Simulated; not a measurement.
**Diffusion barrier of K in Si**

Aim: the barrier when interstitial K hops to an equivalent place in Si, in a supercell of 32 host sites with charge +1. The ends are relaxed and joined by a climbing-image nudged elastic band.

Program: an electronic-structure code. Level of theory: DFT PBEsol, scalar-relativistic, plane waves, PAW. These are calculated values, not measurements.

## (1) The structure to begin with

The structure is cubic, space group Fd-3m (No. 227). Conventional cell: a = 5.444 Å, b = 5.444 Å, c = 5.444 Å, α = 90.00°, β = 90.00°, γ = 90.00°. Si (site symmetry -43m) has 4 Si at 2.36 Å as nearest neighbours.

Coordinates:

```
CELL_PARAMETERS angstrom
0.00000 2.72185 2.72185
2.72185 0.00000 2.72185
2.72185 2.72185 0.00000
ATOMIC_POSITIONS crystal
Si 0.75000 0.75000 0.75000
Si 0.50000 0.50000 0.50000
```

Source of the structure: the Materials Project (structure only).

## (2) Quick check of gap, pressure and forces

File input.yaml:

```yaml
crystal:
  lattice:
    - [0.0, 2.72185119, 2.72185119]
    - [2.72185119, 0.0, 2.72185119]
    - [2.72185119, 2.72185119, 0.0]
  atoms:
    - { symbol: Si, position: [0.75, 0.75, 0.75] }
    - { symbol: Si, position: [0.5, 0.5, 0.5] }
basis:
  ecutwfc: 420
kpoints:
  mp_grid: { grid: [6, 6, 6] }
hamiltonian:
  xc: pbesol
scf:
  occupations: { method: gaussian, width: 0.1 }
output:
  forces: true
  stress: true
  eigenvalues: true
```

Started as:

```bash
dft run input.yaml --threads 8 --pin off --max-ram 20480MiB --backend cpu --events-out ev --progress --plain --runs-dir out
```

What it wrote, cut to the lines that bear on the results:

```text
[...]
SCF converged after 6 iterations
Free energy (F): -1242.959083 eV
[...]
E sigma→0 (E₀):  -1242.959083 eV
Entropy (-TS):   -0.000000 eV (-0.000 meV/atom)
Fermi energy:    6.410417 eV
[...]
--- Forces (eV/Å), atoms counted from 1 ---
  atom   1  Si    -0.00000000    -0.00000000     0.00000000
  atom   2  Si     0.00000000     0.00000000     0.00000000
[...]
--- Stress (GPa, compression-positive) ---
       -0.441901       0.000000       0.000000
        0.000000      -0.441901      -0.000000
       -0.000000       0.000000      -0.441901
  P = ⅓ Tr σ = -0.4419 GPa (-4.419 kbar)
--- Band table (eV; the first three rows and the last of 16) ---
  k-point 0: bands = ["-5.8255", "6.1153", "6.1153", "6.1153", "8.6284", "8.6284", "8.6284", "9.3443"]
[...]
```

It took 0.87 s on 8 threads of AMD EPYC 9R45 (Zen 5), shared host; peak memory 0.34 GiB.

From the probe: pressure -0.4 GPa, largest force 0.00 eV/Å, gap on this mesh 0.60 eV. By this gap the next run takes a mesh of 8×8×8 and a smearing of 0.02 eV.

## (3) Relaxing cell and atoms

Changes to input.yaml since step 2:

```diff
@@ -11,3 +11,3 @@
 kpoints:
-  mp_grid: { grid: [6, 6, 6] }
+  mp_grid: { grid: [8, 8, 8] }
 hamiltonian:
@@ -15,3 +15,3 @@
 scf:
-  occupations: { method: gaussian, width: 0.1 }
+  occupations: { method: gaussian, width: 0.02 }
 output:
@@ -20 +20,10 @@
   eigenvalues: true
+  write_density: true
+  write_potential: true
+  elf: true
+  volumetric_format: npy
+relax:
+  adjacent_minimum: "off"
+  f_tol: 0.005
+  max_steps: 80
+  cell: { stress_tol: 0.05 }
```

Started as:

```bash
dft run input.yaml --threads 8 --pin off --max-ram 20480MiB --backend cpu --events-out ev --progress --plain --runs-dir out
```

What it wrote:

```text
Warning: RAYON_NUM_THREADS=8 ignored (pool sized by the plan → 8); use --threads N
Engine: dft, x86_64-unknown-linux-gnu
Pseudopotentials: kind: paw
Pseudopotential: Si, paw, valence charge 4, recommended cutoff 420 eV (normal), Si.paw
Functional definition: PBEsol
  exchange = pbesol_x
  correlation = pbesol_c
Crystal: 2 atoms, lattice volume = 40.330 Å³
Basis set: ecut = 420 eV, 749 PW (Γ), exchange–correlation on 54×54×54 points (8 copies of the dense FFT grid, shifted against one another)
Bands: 8, of which v1, the nominal top of the filled ones, is band 4 counted from 1 (3 counted from 0)
Symmetry: 48 space group operations
Space group: Fd-3m (ITA 227), of the structure as read, at distance tolerance 3.4e-5 Å
k-points: 29 of 512
Non-local potential: Si, projectors of the file, l = 0: 2, l = 1: 2, l = 2: 2
PAW form: soft (Blöchl's): semilocal exchange-correlation on the pseudo side does not see the compensation charge
PAW frozen core: Si, regenerated for the run's functional, and the local potential with it (the file was generated under x = pbe(κ = 0.804, μ = 0.2195149727645171), c = pbe(β = 0.06672455060314922))
PAW one-centre angular grid: Si, 110 points (default); XC on 64 Gauss nodes
Initial density: superposition of atomic densities (neutral atoms: chi_scale 0, normalization atom), corrected by the library's trained network
Initial wavefunctions: pseudopotential atomic-orbital guess
Functional: x = pbesol(κ = 0.804, μ = 0.12345679012345678), c = pbesol(β = 0.046)
SCF iter   1: F=—  HF=-1242.980951 eV  |F-HF|=—  |Δ(HF+E_count)|=         —  Δρ=2.87e-3  dr2=3.78e-3  ethr=1.77e-3  ⟨swp⟩=6.1  Hψ=2110  notcnv=0
preconditioner: auto → none  [insulator: Δε(μ)=0.497 eV  Ē_g=9.392 eV  σ=0.020 eV  W_gap=1.00  n_scr=8 (ndim 8)  ℏωp=16.5 eV  f_vac=0.000  D(μ)=0.00/eV (n_scr^D=0)  ε∞_Penn≈4.1]
SCF iter   2: F=—  HF=-1242.980526 eV  |F-HF|=—  |Δ(HF+E_count)|=   4.24e-4  Δρ=1.09e-3  dr2=4.53e-4  ethr=4.72e-5  ⟨swp⟩=2.5  Hψ=595  notcnv=0
SCF iter   3: F=—  HF=-1242.980505 eV  |F-HF|=—  |Δ(HF+E_count)|=   2.13e-5  Δρ=1.78e-4  dr2=7.82e-6  ethr=5.66e-6  ⟨swp⟩=2.0  Hψ=348  notcnv=0
SCF iter   4: F=—  HF=-1242.980501 eV  |F-HF|=—  |Δ(HF+E_count)|=   3.50e-6  Δρ=1.69e-5  dr2=8.77e-8  ethr=9.77e-8  ⟨swp⟩=2.0  Hψ=328  notcnv=0
iter 5 did not close the SCF: its close was put off for the readings that it lacked (scf_convergence_deferred on its scf_iter line)
SCF iter   5: F=-1242.980501 eV  HF=-1242.980501 eV  |F-HF|=5.40e-10  |Δ(HF+E_count)|=   1.46e-8  Δρ=4.71e-6  dr2=4.98e-9  ethr=1.10e-9  ⟨swp⟩=1.9  Hψ=314  notcnv=0
SCF iter   6: F=-1242.980501 eV  HF=-1242.980501 eV  |F-HF|=1.84e-11  |Δ(HF+E_count)|=   1.02e-9  Δρ=4.53e-7  dr2=5.56e-11  ethr=6.22e-11  ⟨swp⟩=4.9  Hψ=1083  notcnv=0
SCF 1 converged in 6 iterations: F = -1242.980501 eV  dr2 = 5.56e-11
relax step   1: F+E_penalty+E_count = -1242.98050141 eV  Δ(F+E_penalty+E_count) = +0.000e0 eV  max|allowed force component| = 1.388e-17 eV/Å  Δτ_max = 0.0000 Å  P = -0.506 GPa  Ω = 40.330 Å³  (6 SCF iters, dr2 threshold 1.00e-7 eV, accepted)
[... 9 lines left out ...]
relax step   2: F+E_penalty+E_count = -1242.98085909 eV  Δ(F+E_penalty+E_count) = -3.577e-4 eV  max|allowed force component| = 2.776e-17 eV/Å  Δτ_max = 0.0000 Å  P = -0.118 GPa  Ω = 40.161 Å³  energy of the carried Pulay correction = +2.954e-5 eV  (3 SCF iters, dr2 threshold 2.00e-7 eV, accepted)
[... 7 lines left out ...]
relax step   3: F+E_penalty+E_count = -1242.98088670 eV  Δ(F+E_penalty+E_count) = -2.762e-5 eV  max|allowed force component| = 8.905e-17 eV/Å  Δτ_max = 0.0000 Å  P = +0.001 GPa  Ω = 40.111 Å³  energy of the carried Pulay correction = +3.850e-5 eV  (3 SCF iters, dr2 threshold 3.48e-8 eV, accepted)
[... 7 lines left out ...]
relax step   4: F+E_penalty+E_count = -1242.98084310 eV  Δ(F+E_penalty+E_count) = +4.361e-5 eV  max|allowed force component| = 6.187e-17 eV/Å  Δτ_max = 0.0000 Å  P = -0.001 GPa  Ω = 40.111 Å³  stress off target by 9.74e-4 GPa  SCF on the basis re-selected at this cell (its energy is not comparable with the rows above)  (3 SCF iters)
basis re-selected at this cell: Δ(F+E_penalty+E_count) = +4.361e-5 eV, ΔP = -0.002 GPa vs the last step (what re-selecting the basis moved, of the pressure what is left beyond the Pulay correction that the steps carried, after the strain that the cell walked since its last selection, with what the two solves' SCF thresholds leave and, on support functions, any second-order correction that the steps lacked; it is no measure of the basis error at this ecutwfc). This SCF's stress stands 9.74e-4 GPa from its target on what of the cell is left free (relax.cell.stress_tol is 5.00e-2 GPa) and its largest allowed force component is 6.19e-17 eV/Å (relax.f_tol is 5.00e-3 eV/Å): within both
SCF converged after 3 iterations
Free energy (F): -1242.980843 eV
Harris-Foulkes:  -1242.980843 eV  (|F-HF|=3.18e-12)
Internal energy: -1242.980843 eV  (E = F + TS)
E sigma→0 (E₀):  -1242.980843 eV
Fermi energy:    6.420048 eV
--- Per-component energies (eV) ---
  E_band       = 8.680265
  E_kinetic    = 80.539835
  E_local      = -54.725438  (includes V_loc(G=0)·N_el)
  E_nonlocal   = 52.099476
  E_hartree    = 14.663447
  E_xc         = -109.326821
  E_vxc        = -93.621449  (∫ρ·V_xc dr)
  E_paw        = -997.894479  (= ΣΔE_a)
  E_vpaw       = -4.939052  (= ΣTr[D̂ρ^β])
  E_aug_tail   = 0.000012  (compensation charges beyond the density's cutoff)
  E_ewald      = -228.399997
  E_core_change = 0.063121  (= ΣΔE_core)
  E_smearing   = -0.000000  (= −TS)
  E_closure    = 0.000000  (closes the sum)
  Σ components = -1242.980843   (vs F -1242.980843, Δ=0.00e0)
--- Forces (eV/Å), atoms counted from 1 ---
  atom   1  Si     0.00000000     0.00000000     0.00000000
  atom   2  Si    -0.00000000    -0.00000000    -0.00000000
  max |Σ_I F_I| component: 3.70e-17 eV/Å
--- Stress (GPa, compression-positive) ---
       -0.000974      -0.000000      -0.000000
        0.000000      -0.000974      -0.000000
       -0.000000      -0.000000      -0.000974
  P = ⅓ Tr σ = -0.0010 GPa (-0.010 kbar)
--- Band table (eV; the first three rows and the last of 29) ---
  k-point 0: bands = ["-5.8112", "6.1653", "6.1653", "6.1653", "8.6838", "8.6838", "8.6838", "9.4561"]
  k-point 1: bands = ["-5.6067", "4.5530", "5.8735", "5.8735", "8.6045", "9.1106", "9.1106", "10.8091"]
  k-point 2: bands = ["-5.0095", "2.2171", "5.4014", "5.4014", "8.1181", "9.6238", "9.6238", "12.9904"]
  k-point 28: bands = ["-1.4895", "-1.4895", "2.2683", "2.2683", "10.3403", "10.3403", "11.1030", "11.1030"]
--- Relaxed structure (3 steps of the walk, 3 accepted, 1 SCFs on fresh bases) ---
  F+E_penalty+E_count = -1242.98084310 eV   max|allowed force component| = 6.187e-17 eV/Å   (the final SCF, on the basis selected at the relaxed cell)
  cell:  # Å, volume = 40.1106 Å³
    - [8.279979553455331e-34, 2.7169171021934146, 2.7169171021934146]
    - [2.7169171021934146, 1.0572896968258348e-33, 2.7169171021934146]
    - [2.7169171021934146, 2.7169171021934146, -4.8406034312508105e-34]
  atoms:
    - { symbol: Si, position: [0.75, 0.75, 0.75] }
    - { symbol: Si, position: [0.5, 0.5, 0.5] }
```

It took 0.46 s on 8 threads of AMD EPYC 9R45 (Zen 5), shared host; peak memory 0.38 GiB.

Relaxation path:

| step | energy from step 1 (eV/cell) | largest force component (eV/Å) | pressure (GPa) | volume (Å³) |
| --- | --- | --- | --- | --- |
| 1 | 0.0000 | 0.0000 | -0.51 | 40.33 |
| 2 | -0.0004 | 0.0000 | -0.12 | 40.16 |
| 3 | -0.0004 | 0.0000 | 0.00 | 40.11 |
| 4 | -0.0003 | 0.0000 | 0.00 | 40.11 |

Step 1 is the start. Step 4 repeats the geometry before it on a plane-wave basis chosen anew for that cell, so its energy need not be comparable with the rows above.

Lengths and angles in the start's conventional setting:

|  | before | after | change |
| --- | --- | --- | --- |
| a (Å) | 5.444 | 5.434 | -0.2 % |
| b (Å) | 5.444 | 5.434 | -0.2 % |
| c (Å) | 5.444 | 5.434 | -0.2 % |
| volume (Å³/atom) | 20.16 | 20.06 | -0.5 % |
| shortest distance (Å) | 2.357 | 2.353 | -0.2 % |
| space group (0.01 Å) | Fd-3m | Fd-3m | same |

The run keeps the 48 symmetry operations of the start, so it could not have lowered the symmetry.

The maps below are laid out on this run's own conventional cell (a, b, c = 5.434, 5.434, 5.434 Å).

Density in a lattice plane of the grid's cell (edges 5.43 and 5.43 Å, at 0.000 of the third edge), which holds Si.

Values in e/Å³, 12 rows by 12 columns:
```
0.03 0.04 0.08 0.17 0.34 0.36 0.24 0.36 0.34 0.17 0.08 0.04
0.07 0.08 0.11 0.17 0.26 0.34 0.35 0.34 0.26 0.17 0.11 0.08
0.17 0.17 0.17 0.17 0.17 0.17 0.17 0.17 0.17 0.17 0.17 0.17
0.35 0.34 0.26 0.17 0.11 0.08 0.07 0.08 0.11 0.17 0.26 0.34
0.24 0.36 0.34 0.17 0.08 0.04 0.03 0.04 0.08 0.17 0.34 0.36
0.04 0.24 0.35 0.17 0.07 0.03 0.02 0.03 0.07 0.17 0.35 0.24
0.24 0.36 0.34 0.17 0.08 0.04 0.03 0.04 0.08 0.17 0.34 0.36
0.35 0.34 0.26 0.17 0.11 0.08 0.07 0.08 0.11 0.17 0.26 0.34
0.17 0.17 0.17 0.17 0.17 0.17 0.17 0.17 0.17 0.17 0.17 0.17
0.07 0.08 0.11 0.17 0.26 0.34 0.35 0.34 0.26 0.17 0.11 0.08
0.03 0.04 0.08 0.17 0.34 0.36 0.24 0.36 0.34 0.17 0.08 0.04
0.02 0.03 0.07 0.17 0.35 0.24 0.04 0.24 0.35 0.17 0.07 0.03
```
Columns run along the first of these edges and rows up along the second, over one cell in 12 and 12 even steps from the bottom left corner. Atoms in the plane (fractional): Si at (0.00, 0.50), Si at (0.50, 1.00).

ELF in the same plane.

Ten even steps from ' ' (0.01) to '@' (0.79):
```
        ..--**%%%%##==------==##%%%%**--..      
      ..::==**%%@@@@##++==++##@@@@%%**==::..    
......::--==**%%@@@@@@%%##%%@@@@@@%%**==--::....
------====++**##%%@@%%%%##%%%%@@%%##**++====----
++**********++**********++**********++**********
##%%%%@@%%##**++====----------====++**##%%@@%%%%
##%%@@@@@@%%**==--::..........::--==**%%@@@@@@%%
==++##@@@@%%**==::..          ..::==**%%@@@@##++
----++##%%%%**--..              ..--**%%%%##==--
**==--**%%##++--..              ..--++##%%**--==
----==##%%%%**--..              ..--**%%%%##==--
==++##@@@@%%**==::..          ..::==**%%@@@@##++
##%%@@@@@@%%**==--::..........::--==**%%@@@@@@%%
##%%%%@@%%##**++====----------====++**##%%@@%%%%
++**********++**********++**********++**********
------====++**##%%@@%%%%##%%%%@@%%##**++====----
......::--==**%%@@@@@@%%##%%@@@@@@%%**==--::....
      ..::==**%%@@@@##++==++##@@@@%%**==::..    
        ..--**%%%%##==------++##%%%%**--..      
        ..--++##%%**--==**==--**%%##++--..      
```
Columns run along the first of these edges and rows up along the second, over one cell in 24 and 20 even steps from the bottom left corner. Atoms in the plane (fractional): Si at (0.00, 0.50), Si at (0.50, 1.00).

Both are smooth fields of the valence electrons: close to the nuclei they are not physical.

The highest ELF values outside the cores: 0.95 on the Si–Si line, 1.0 Å from Si.

## (4) Variant: mp_grid.grid [5, 5, 5]

File input.yaml:

```yaml
crystal:
  lattice:
    - [0.0, 2.7169171022, 2.7169171022]
    - [2.7169171022, 0.0, 2.7169171022]
    - [2.7169171022, 2.7169171022, 0.0]
  atoms:
    - { symbol: Si, position: [0.75, 0.75, 0.75] }
    - { symbol: Si, position: [0.5, 0.5, 0.5] }
basis:
  ecutwfc: 420
kpoints:
  mp_grid: { grid: [5, 5, 5] }
hamiltonian:
  xc: pbesol
scf:
  occupations: { method: gaussian, width: 0.02 }
output:
  forces: true
  eigenvalues: true
  stress: true
```

Started as:

```bash
dft run input.yaml --threads 8 --pin off --max-ram 20480MiB --backend cpu --events-out ev --progress --plain --runs-dir out
```

What it wrote, cut to the lines that bear on the results:

```text
Warning: RAYON_NUM_THREADS=8 ignored (pool sized by the plan → 8); use --threads N
[...]
Pseudopotentials: kind: paw
Pseudopotential: Si, paw, valence charge 4, recommended cutoff 420 eV (normal), Si.paw
Functional definition: PBEsol
[...]
Crystal: 2 atoms, lattice volume = 40.111 Å³
Basis set: ecut = 420 eV, 749 PW (Γ), exchange–correlation on 54×54×54 points (8 copies of the dense FFT grid, shifted against one another)
[...]
--- Forces (eV/Å), atoms counted from 1 ---
  atom   1  Si    -0.00000000    -0.00000000    -0.00000000
  atom   2  Si     0.00000000     0.00000000    -0.00000000
[...]
--- Stress (GPa, compression-positive) ---
        0.208850      -0.000000      -0.000000
       -0.000000       0.208850      -0.000000
       -0.000000       0.000000       0.208850
  P = ⅓ Tr σ = 0.2089 GPa (2.089 kbar)
--- Band table (eV; the first three rows and the last of 10) ---
  k-point 0: bands = ["-5.7975", "6.1834", "6.1834", "6.1834", "8.6937", "8.6937", "8.6937", "9.4742"]
[...]
```

Wall time 0.16 s (8 threads of AMD EPYC 9R45 (Zen 5), shared host); peak memory 0.34 GiB.

| run | ending | energy change | pressure (GPa) | gap (eV) | force (eV/Å) | cycles | time |
| --- | --- | --- | --- | --- | --- | --- | --- |
| step 3 | converged | 0 | 0.0 | 0.51 | 0.00 | - | 0.46 s |
| variant | converged | +32.1 meV/atom | 0.2 | 0.46 | 0.00 | 6 | 0.16 s |

Changing the k-point mesh moves the energy by +32.1 meV/atom, and the gap on the mesh goes from 0.51 to 0.46 eV. Sampling errors of the energy have no fixed sign. A gap read on a mesh depends on which points the mesh holds, and a coarse mesh shifts the density too. The variant is not converged in its settings.

[end of part 1 of 3]
